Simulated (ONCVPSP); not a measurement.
# An ONCV potential for Er, from input to tests

Task: generate the file, and judge it by its errors in other configurations, its logarithmic derivatives, its ghosts and its cutoff.

Method: ONCVPSP 4.0.1, PBE, scalar-relativistic.

### Step 1. Starting point

The settings as typed:

- element: erbium (Er, Z = 68)
- type: optimised norm-conserving Vanderbilt (ONCV)
- frozen core: [Kr] 4d10 4f11
- valence charge: 11
- reference configuration: 5s2 5p6 5d1 (charge +2)
- partial waves: 5s: rc 1.65 bohr, ncon 4, nbas 9, qcut 6.9 1/bohr, 2 projectors, debl 2.5 Ha; 5p: rc 1.55 bohr, ncon 4, nbas 8, qcut 6.2 1/bohr, 2 projectors, debl 2.3 Ha; 5d: rc 2.00 bohr, ncon 4, nbas 8, qcut 4.5 1/bohr, 2 projectors, debl 1.8 Ha
- local potential: polynomial inside 1.00 bohr (lpopt 5, dvloc0 1 Ha)
- core correction: not asked for

The outer shells as boxes (Hund's rule for the drawing; the calculation is spin-unpolarised):

```
[Kr] core
4d [↑↓][↑↓][↑↓][↑↓][↑↓]
4f [↑↓][↑↓][↑↓][↑↓][↑ ][↑ ][↑ ]
5s [↑↓]
5p [↑↓][↑↓][↑↓]
5d [↑ ][  ][  ][  ][  ]
```

The nodes and maxima of the atom's own shells, from an earlier all-electron run, set the scale for the radii.

All-electron outer shells of the reference configuration (PBE, scalar-relativistic, ld1.x):

```json
{"shell": "5p", "level (eV)": "-44.05", "outermost node (bohr)": "0.65", "outermost maximum (bohr)": "1.26"}
{"shell": "4f", "level (eV)": "-23.80", "outermost node (bohr)": "–", "outermost maximum (bohr)": "0.51"}
{"shell": "6s", "level (eV)": "-15.85", "outermost node (bohr)": "1.47", "outermost maximum (bohr)": "2.91"}
{"shell": "5d", "level (eV)": "-15.15", "outermost node (bohr)": "0.72", "outermost maximum (bohr)": "1.79"}
{"shell": "6p", "level (eV)": "-11.12", "outermost node (bohr)": "1.76", "outermost maximum (bohr)": "3.60"}
```

### Step 2. Generating the potential

The input, Er.dat:

```
# ATOM AND REFERENCE CONFIGURATION
# atsym  z   nc   nv     iexc    psfile
  Er 68.00   10    3        4      upf
#
#   n    l    f
    1    0    2.00
    2    0    2.00
    2    1    6.00
    3    0    2.00
    3    1    6.00
    3    2   10.00
    4    0    2.00
    4    1    6.00
    4    2   10.00
    4    3   11.00
    5    0    2.00
    5    1    6.00
    5    2    1.00
#
# PSEUDOPOTENTIAL AND OPTIMIZATION
# lmax
    2
#
#   l,   rc,      ep,       ncon, nbas, qcut
    0    1.65    0.00    4    9    6.90
    1    1.55    0.00    4    8    6.20
    2    2.00    0.00    4    8    4.50
#
# LOCAL POTENTIAL
# lloc, lpopt,  rc(5),   dvloc0
    4    5    1.00    1.00
#
# VANDERBILT-KLEINMAN-BYLANDER PROJECTORs
# l, nproj, debl
    0    2    2.50
    1    2    2.30
    2    2    1.80
#
# MODEL CORE CHARGE
# icmod, fcfact, rcfact
    0    0.00    0.00
#
# LOG DERIVATIVE ANALYSIS
# epsh1, epsh2, depsh
   -4.00    5.00    0.02
#
# OUTPUT GRID
# rlmax, drl
    6.00    0.01
#
# TEST CONFIGURATIONS
# ncnf
    4
# nvcnf
#   n    l    f
    4
    5    0    2.00
    5    1    6.00
    5    2    1.00
    6    0    2.00
#
    4
    5    0    2.00
    5    1    6.00
    5    2    1.00
    6    0    1.00
#
    3
    5    0    2.00
    5    1    6.00
    5    2    0.00
#
    4
    5    0    2.00
    5    1    6.00
    5    2    1.00
    6    1    1.00
#
```

Launch:

```sh
$ oncvpsp.x < Er.dat > Er.out
```

Output in Er.out (without the consistency checks and plot data):

```text
ONCVPSP  (Optimized Norm-Conservinng Vanderbilt PSeudopotential)
scalar-relativistic version 4.0.1

#   n    l    f        energy (Ha)
    1    0    2.00    -2.1093462E+03
    2    0    2.00    -3.5501883E+02
    2    1    6.00    -3.1405954E+02
    3    0    2.00    -8.0185491E+01
    3    1    6.00    -6.7728633E+01
    3    2   10.00    -5.2146258E+01
    4    0    2.00    -1.6462373E+01
    4    1    6.00    -1.2361775E+01
    4    2   10.00    -6.8704581E+00
    4    3   11.00    -8.7462748E-01
    5    0    2.00    -2.5855320E+00
    5    1    6.00    -1.6186514E+00
    5    2    1.00    -5.5660432E-01

Reference configufation results
  iterations    33
  all-electron total energy (Ha)   -1.30854646D+04

Begin loop to  construct optimized pseudo wave functions
and semi-local pseudopoentials for all angular momenta

WARNING wellstate: negative energy specified for n= 6 l=  0
WARNING scattering state with energy  0.25000000
WARNING will be used for the first projector

   Wellstate for l =  0  n =  7
     eigenvalue =   0.2500
     asymptotic potential =   0.7500
     half-point radius =  4.2531

Calculating optimized projector #   1

 for l=   0

    Fraction of norm inside rc  0.850534
    Optimizing pswf for qcut=   6.89 a_B^-1,  ecut=  23.75 Ha
    Residual kinetic energy error=  1.78D-05 Ha

    Energy error per electron        Cutoff
         Ha          eV             Ha
         0.01000     0.27211       14.58
         0.00100     0.02721       18.46
         0.00010     0.00272       21.39
         0.00001     0.00027       31.12

Calculating optimized projector #   2

 for l=   0

    Fraction of norm inside rc  0.041739
    Optimizing pswf for qcut=   6.89 a_B^-1,  ecut=  23.75 Ha
    Residual kinetic energy error=  1.17D-05 Ha

    Energy error per electron        Cutoff
         Ha          eV             Ha
         0.01000     0.27211       12.27
         0.00100     0.02721       17.13
         0.00010     0.00272       20.78
         0.00001     0.00027       24.17

   Wellstate for l =  1  n =  7
     eigenvalue =   0.6813
     asymptotic potential =   1.1813
     half-point radius =  3.9963

Calculating optimized projector #   1

 for l=   1

    Fraction of norm inside rc  0.628876
    Optimizing pswf for qcut=   6.19 a_B^-1,  ecut=  19.14 Ha
    Residual kinetic energy error=  7.72D-04 Ha

    Energy error per electron        Cutoff
         Ha          eV             Ha
         0.01000     0.27211       12.45
         0.00100     0.02721       18.68
         0.00010     0.00272       72.42
         0.00001     0.00027       88.30

Calculating optimized projector #   2

 for l=   1

    Fraction of norm inside rc  0.050566
    Optimizing pswf for qcut=   6.19 a_B^-1,  ecut=  19.14 Ha
    Residual kinetic energy error=  3.94D-04 Ha

    Energy error per electron        Cutoff
         Ha          eV             Ha
         0.01000     0.27211        6.35
         0.00100     0.02721       16.91
         0.00010     0.00272       29.13
         0.00001     0.00027       58.75

   Wellstate for l =  2  n =  7
     eigenvalue =   1.2434
     asymptotic potential =   1.7434
     half-point radius =  4.1746

Calculating optimized projector #   1

 for l=   2

    Fraction of norm inside rc  0.434190
    Optimizing pswf for qcut=   4.50 a_B^-1,  ecut=  10.12 Ha
    Residual kinetic energy error=  6.83D-04 Ha

    Energy error per electron        Cutoff
         Ha          eV             Ha
         0.01000     0.27211        7.17
         0.00100     0.02721        9.70
         0.00010     0.00272       19.63
         0.00001     0.00027       53.44

Calculating optimized projector #   2

 for l=   2

    Fraction of norm inside rc  0.092589
    Optimizing pswf for qcut=   4.50 a_B^-1,  ecut=  10.12 Ha
    Residual kinetic energy error=  1.78D-03 Ha

    Energy error per electron        Cutoff
         Ha          eV             Ha
         0.01000     0.27211        8.07
         0.00100     0.02721       10.75
         0.00010     0.00272       17.39
         0.00001     0.00027       32.74

Construct Vanderbilt / Kleinmman-Bylander projectors

B matrix Hermiticity error, ll=   0
   1   2   -2.9780E-04

  Orthonormal projector coefficients  1.6294E+01  1.6472E+00

B matrix Hermiticity error, ll=   1
   1   2   -2.2618E-04

  Orthonormal projector coefficients  1.2930E+01  1.7393E+00

B matrix Hermiticity error, ll=   2
   1   2   -1.1910E-04

  Orthonormal projector coefficients  7.4610E+00  8.3287E-01

Pseudoatom total energy  -38.617624

Diagnostic tests using Vanderbilt-Kleinman-Bylander pseudopotentials
  1 or more projectors used as specified by nproj input data

   l    rcore       rmatch      e in        delta e   norm test  slope test

   0   1.6531086   1.7033005  -2.5855320   0.0000044   1.0002022   1.0002121
   0   1.6531086   1.7033005   0.2500000   0.0000364   1.0003473   1.0003473

   1   1.5571182   1.6043956  -1.6186514  -0.0000105   1.0001092   1.0001310
   1   1.5571182   1.6043956   0.6813486   0.0000029   1.0004271   1.0004271

   2   2.0018741   2.0626553  -0.5566043   0.0000020   1.0000440   1.0000516
   2   2.0018741   2.0626553   1.2433957   0.0000076   1.0002731   1.0002731

 Testing for bound ghosts
   n   l    E NL Schr. Eq   E Basis Diag.   E Cutoff

       0                       -3.836606    127.96  WARNING - GHOST(-)
   1   0       -2.585528       -2.585523    127.96

   2   1       -1.618662       -1.618340    124.67

   3   2       -0.556602       -0.552940     85.74

 Testing for highly-localized positive-energy ghosts
       l    <radius>/rc     E Basis Diag.   E Cutoff

       1        0.902806        6.180360    124.67  WARNING - GHOST(+)

Test configuration 0

   n   l     f        eae           eps        diff
   1   0  2.0000-2109.34618018
   2   0  2.0000 -355.01883190
   2   1  6.0000 -314.05954481
   3   0  2.0000  -80.18549058
   3   1  6.0000  -67.72863319
   3   2 10.0000  -52.14625781
   4   0  2.0000  -16.46237304
   4   1  6.0000  -12.36177479
   4   2 10.0000   -6.87045808
   4   3 11.0000   -0.87462748
   5   0  2.0000   -2.58553202   -2.58552764    4.39D-06
   5   1  6.0000   -1.61865137   -1.61866187   -1.05D-05
   5   2  1.0000   -0.55660432   -0.55660231    2.02D-06

    Total energies and differences
      AE_ref= -1.30854646D+04  AE_tst= -1.30854646D+04  dif=  0.00D+00
      PS_ref= -3.86176244D+01  PS_tst= -3.86176244D+01  dif=  1.42D-14
      PSP excitation error= -1.42D-14

Test configuration 1

   n   l     f        eae           eps        diff
   1   0  2.0000-2108.81565178
   2   0  2.0000 -354.49144139
   2   1  6.0000 -313.53195513
   3   0  2.0000  -79.65949321
   3   1  6.0000  -67.20260786
   3   2 10.0000  -51.62019988
   4   0  2.0000  -15.93595182
   4   1  6.0000  -11.83524112
   4   2 10.0000   -6.34389790
   4   3 11.0000   -0.34846701
   5   0  2.0000   -2.05866796   -2.05423641    4.43D-03
   5   1  6.0000   -1.09361827   -1.09029402    3.32D-03
   5   2  1.0000   -0.07665455   -0.07678095   -1.26D-04
   6   0  2.0000   -0.16219141   -0.16363255   -1.44D-03

    Total energies and differences
      AE_ref= -1.30854646D+04  AE_tst= -1.30861925D+04  dif= -7.28D-01
      PS_ref= -3.86176244D+01  PS_tst= -3.93479688D+01  dif= -7.30D-01
      PSP excitation error=  2.38D-03

Test configuration 2

   n   l     f        eae           eps        diff
   1   0  2.0000-2109.05843752
   2   0  2.0000 -354.73296390
   2   1  6.0000 -313.77355014
   3   0  2.0000  -79.90064638
   3   1  6.0000  -67.44376986
   3   2 10.0000  -51.86134831
   4   0  2.0000  -16.17722241
   4   1  6.0000  -12.07653292
   4   2 10.0000   -6.58516354
   4   3 11.0000   -0.58961903
   5   0  2.0000   -2.30009068   -2.29733662    2.75D-03
   5   1  6.0000   -1.33492906   -1.33297955    1.95D-03
   5   2  1.0000   -0.29837998   -0.29864239   -2.62D-04
   6   0  1.0000   -0.36013139   -0.36144128   -1.31D-03

    Total energies and differences
      AE_ref= -1.30854646D+04  AE_tst= -1.30859337D+04  dif= -4.69D-01
      PS_ref= -3.86176244D+01  PS_tst= -3.90875552D+01  dif= -4.70D-01
      PSP excitation error=  8.40D-04

Test configuration 3

   n   l     f        eae           eps        diff
   1   0  2.0000-2109.77586516
   2   0  2.0000 -355.45009056
   2   1  6.0000 -314.49094874
   3   0  2.0000  -80.61211830
   3   1  6.0000  -68.15531605
   3   2 10.0000  -52.57366012
   4   0  2.0000  -16.88968925
   4   1  6.0000  -12.78961325
   4   2 10.0000   -7.29914630
   4   3 11.0000   -1.30239413
   5   0  2.0000   -3.01304861   -3.02296657   -9.92D-03
   5   1  6.0000   -2.03497551   -2.04223421   -7.26D-03

    Total energies and differences
      AE_ref= -1.30854646D+04  AE_tst= -1.30847313D+04  dif=  7.33D-01
      PS_ref= -3.86176244D+01  PS_tst= -3.78832567D+01  dif=  7.34D-01
      PSP excitation error= -1.07D-03

Test configuration 4

   n   l     f        eae           eps        diff
   1   0  2.0000-2109.10907648
   2   0  2.0000 -354.78308620
   2   1  6.0000 -313.82366219
   3   0  2.0000  -79.95054331
   3   1  6.0000  -67.49366665
   3   2 10.0000  -51.91126690
   4   0  2.0000  -16.22736705
   4   1  6.0000  -12.12671412
   4   2 10.0000   -6.63537167
   4   3 11.0000   -0.63978993
   5   0  2.0000   -2.35089584   -2.34930850    1.59D-03
   5   1  6.0000   -1.38476954   -1.38355990    1.21D-03
   5   2  1.0000   -0.33711827   -0.33705025    6.80D-05
   6   1  1.0000   -0.24186165   -0.24290796   -1.05D-03

    Total energies and differences
      AE_ref= -1.30854646D+04  AE_tst= -1.30857886D+04  dif= -3.24D-01
      PS_ref= -3.86176244D+01  PS_tst= -3.89424110D+01  dif= -3.25D-01
      PSP excitation error=  7.58D-04
```

Wall time 6 s (1 thread, shared host).

The projector energies used in the s channel were -2.586, 0.250 Ha; the program set a typed value aside.

Partial waves on a coarse radial grid (AE all-electron, PS pseudo):

| r (bohr) | 5s AE | 5s PS | 5d AE | 5d PS |
| --- | --- | --- | --- | --- |
| 0.100 | 0.0231 | 0.0234 | 0.1728 | 0.0007 |
| 0.200 | 0.3125 | 0.0637 | 0.0925 | 0.0055 |
| 0.300 | -0.2800 | 0.1329 | -0.1490 | 0.0183 |
| 0.400 | -0.5676 | 0.2354 | -0.2819 | 0.0421 |
| 0.500 | -0.3936 | 0.3676 | -0.2730 | 0.0788 |
| 0.600 | -0.0043 | 0.5185 | -0.1738 | 0.1280 |
| 0.700 | 0.3963 | 0.6728 | -0.0357 | 0.1881 |
| 0.800 | 0.7131 | 0.8134 | 0.1088 | 0.2562 |
| 0.900 | 0.9217 | 0.9254 | 0.2430 | 0.3291 |
| 1.000 | 1.0321 | 0.9984 | 0.3596 | 0.4035 |
| 1.100 | 1.0654 | 1.0287 | 0.4565 | 0.4759 |
| 1.200 | 1.0435 | 1.0181 | 0.5341 | 0.5423 |
| 1.300 | 0.9854 | 0.9729 | 0.5940 | 0.5987 |
| 1.400 | 0.9063 | 0.9021 | 0.6384 | 0.6426 |
| 1.500 | 0.8170 | 0.8162 | 0.6694 | 0.6731 |
| 1.600 | 0.7251 | 0.7249 | 0.6892 | 0.6917 |
| 1.700 | 0.6356 | 0.6355 | 0.6996 | 0.7008 |
| 1.800 | 0.5517 | 0.5516 | 0.7024 | 0.7026 |
| 1.900 | 0.4750 | 0.4749 | 0.6988 | 0.6988 |
| 2.000 | 0.4062 | 0.4061 | 0.6903 | 0.6902 |
| 2.100 | 0.3453 | 0.3453 | 0.6777 | 0.6777 |
| 2.200 | 0.2922 | 0.2921 | 0.6619 | 0.6619 |
| 2.300 | 0.2462 | 0.2462 | 0.6438 | 0.6438 |
| 2.400 | 0.2068 | 0.2067 | 0.6238 | 0.6238 |
| 2.500 | 0.1731 | 0.1730 | 0.6024 | 0.6024 |
| 2.600 | 0.1445 | 0.1445 | 0.5801 | 0.5801 |

### Step 3. Transferability, from the output's test configurations

The tests as a table, with energies relative to 5s2 5p6 5d1.

| valence configuration | charge | ΔE all-electron (eV) | error AE − PS (meV) |
| --- | --- | --- | --- |
| 5s2 5p6 5d1 6s2 | 0 | -19.809 | +65 |
| 5s2 5p6 5d1 6s1 | +1 | -12.765 | +23 |
| 5s2 5p6 5d0 | +3 | 19.954 | -29 |
| 5s2 5p6 5d1 6p1 | +1 | -8.817 | +21 |

### Step 4. Does it scatter like the atom?

Taken from the files of the generation run. The phase is arctan(r·R′/R) of the radial function R, unwrapped, with energies in Ha. A pole is an energy at which the radial function vanishes at the test radius. The pseudo phase is shifted by a multiple of π to meet the all-electron one at the reference energy. Levels narrower than the energy grid can be missing from the poles. Where the grid stepped over a known ghost or core level, its pole and its step of π were put in at the level's energy. The last column is the largest difference on the grid between −0.5 and +0.5 Ha.

```tsv
channel	radius (bohr)	reference (Ha)	poles AE	poles PS	window around the reference with phases within 0.05 rad (Ha)	largest difference near zero (rad)
s	1.67	-2.59	-1.60	-3.84, -1.60	above -3.8	0.000
p	1.58	-1.62	0.47	0.47	below 4.0	0.000
d	2.03	-0.56	0.79	0.79	the whole range	0.000
```

Phases (rad) along the scan:

| E (Ha) | p AE | p PS | d AE | d PS |
| --- | --- | --- | --- | --- |
| -3.98 | 1.010 | 1.010 | 1.324 | 1.324 |
| -3.50 | 0.837 | 0.837 | 1.296 | 1.295 |
| -3.02 | 0.498 | 0.497 | 1.256 | 1.256 |
| -2.54 | -0.140 | -0.141 | 1.197 | 1.197 |
| -2.06 | -0.790 | -0.790 | 1.095 | 1.094 |
| -1.58 | -1.141 | -1.141 | 0.877 | 0.876 |
| -1.10 | -1.322 | -1.322 | 0.246 | 0.246 |
| -0.62 | -1.429 | -1.429 | -0.839 | -0.839 |
| -0.14 | -1.502 | -1.502 | -1.293 | -1.293 |
| 0.34 | -1.557 | -1.557 | -1.472 | -1.472 |
| 0.82 | -1.603 | -1.603 | -1.577 | -1.577 |
| 1.30 | -1.645 | -1.645 | -1.659 | -1.659 |
| 1.78 | -1.687 | -1.687 | -1.747 | -1.747 |
| 2.26 | -1.732 | -1.732 | -1.874 | -1.875 |
| 2.74 | -1.785 | -1.787 | -2.140 | -2.146 |
| 3.22 | -1.854 | -1.861 | -2.978 | -3.015 |
| 3.70 | -1.953 | -1.975 | -4.022 | -4.052 |
| 4.18 | -2.118 | -2.196 | -4.359 | -4.377 |
| 4.66 | -2.435 | -2.778 | -4.493 | -4.508 |

### Step 5. Plane-wave cutoff and ghosts

Read off the output, the cutoffs (Ha) at which the residual kinetic energy of the hardest occupied pseudo-wave falls to 1 and 0.1 mHa per electron: 19 Ha and 72 Ha.

The program's own ghost test: GHOST(-) flagged for s at -104.4 eV; GHOST(+) flagged for p at 168.2 eV.

Cutoff (Ha) at which the first wave of each channel reaches a given error (Ha per electron):

| error | s | p | d |
| --- | --- | --- | --- |
| 1.0e-02 | 14.6 | 12.4 | 7.2 |
| 3.2e-03 | 16.6 | 15.7 | 8.5 |
| 1.0e-03 | 18.5 | 18.7 | 9.7 |
| 3.2e-04 | 19.9 | 31.8 | 11.7 |
| 1.0e-04 | 21.4 | 72.4 | 19.6 |
| 3.2e-05 | 23.2 | 81.5 | 45.3 |
| 1.0e-05 | 31.1 | 88.3 | 53.4 |

### Step 6. Results

| quantity | value |
| --- | --- |
| cutoffs for 1 and 0.1 mHa per electron, occupied waves | 19 Ha and 72 Ha |
| bound ghosts | s at -104.40 eV |
| GHOST(+) flags | p at 168 eV |
| largest test error (AE − PS) | +65 meV, for 5s2 5p6 5d1 6s2 |
| largest phase difference near zero energy, channels read | 0.000 rad |
| projector energies reset by the program | s: -2.586, 0.250 Ha |

What this shows: A bound ghost (s) makes it unfit for use: electrons can fall into a state that the atom doesn't have. The worst unpolarised test, 5s2 5p6 5d1 6s2, is off by 65 meV on 19.8 eV; by total energies transferability rates as fair. By its cutoff, 19 Ha for the looser tolerance, it is of middling hardness. The tighter tolerance needs 72 Ha, and converged work needs a cutoff nearer that. Near zero energy the phases of the channels with partial waves agree within 0.001 rad. The pseudo curves have a pole with no partner nearby in the atom's: s at -3.84 Ha. The program also flags highly localised states, GHOST(+) (p). These are tests on the free atom; a crystal test is still owed.
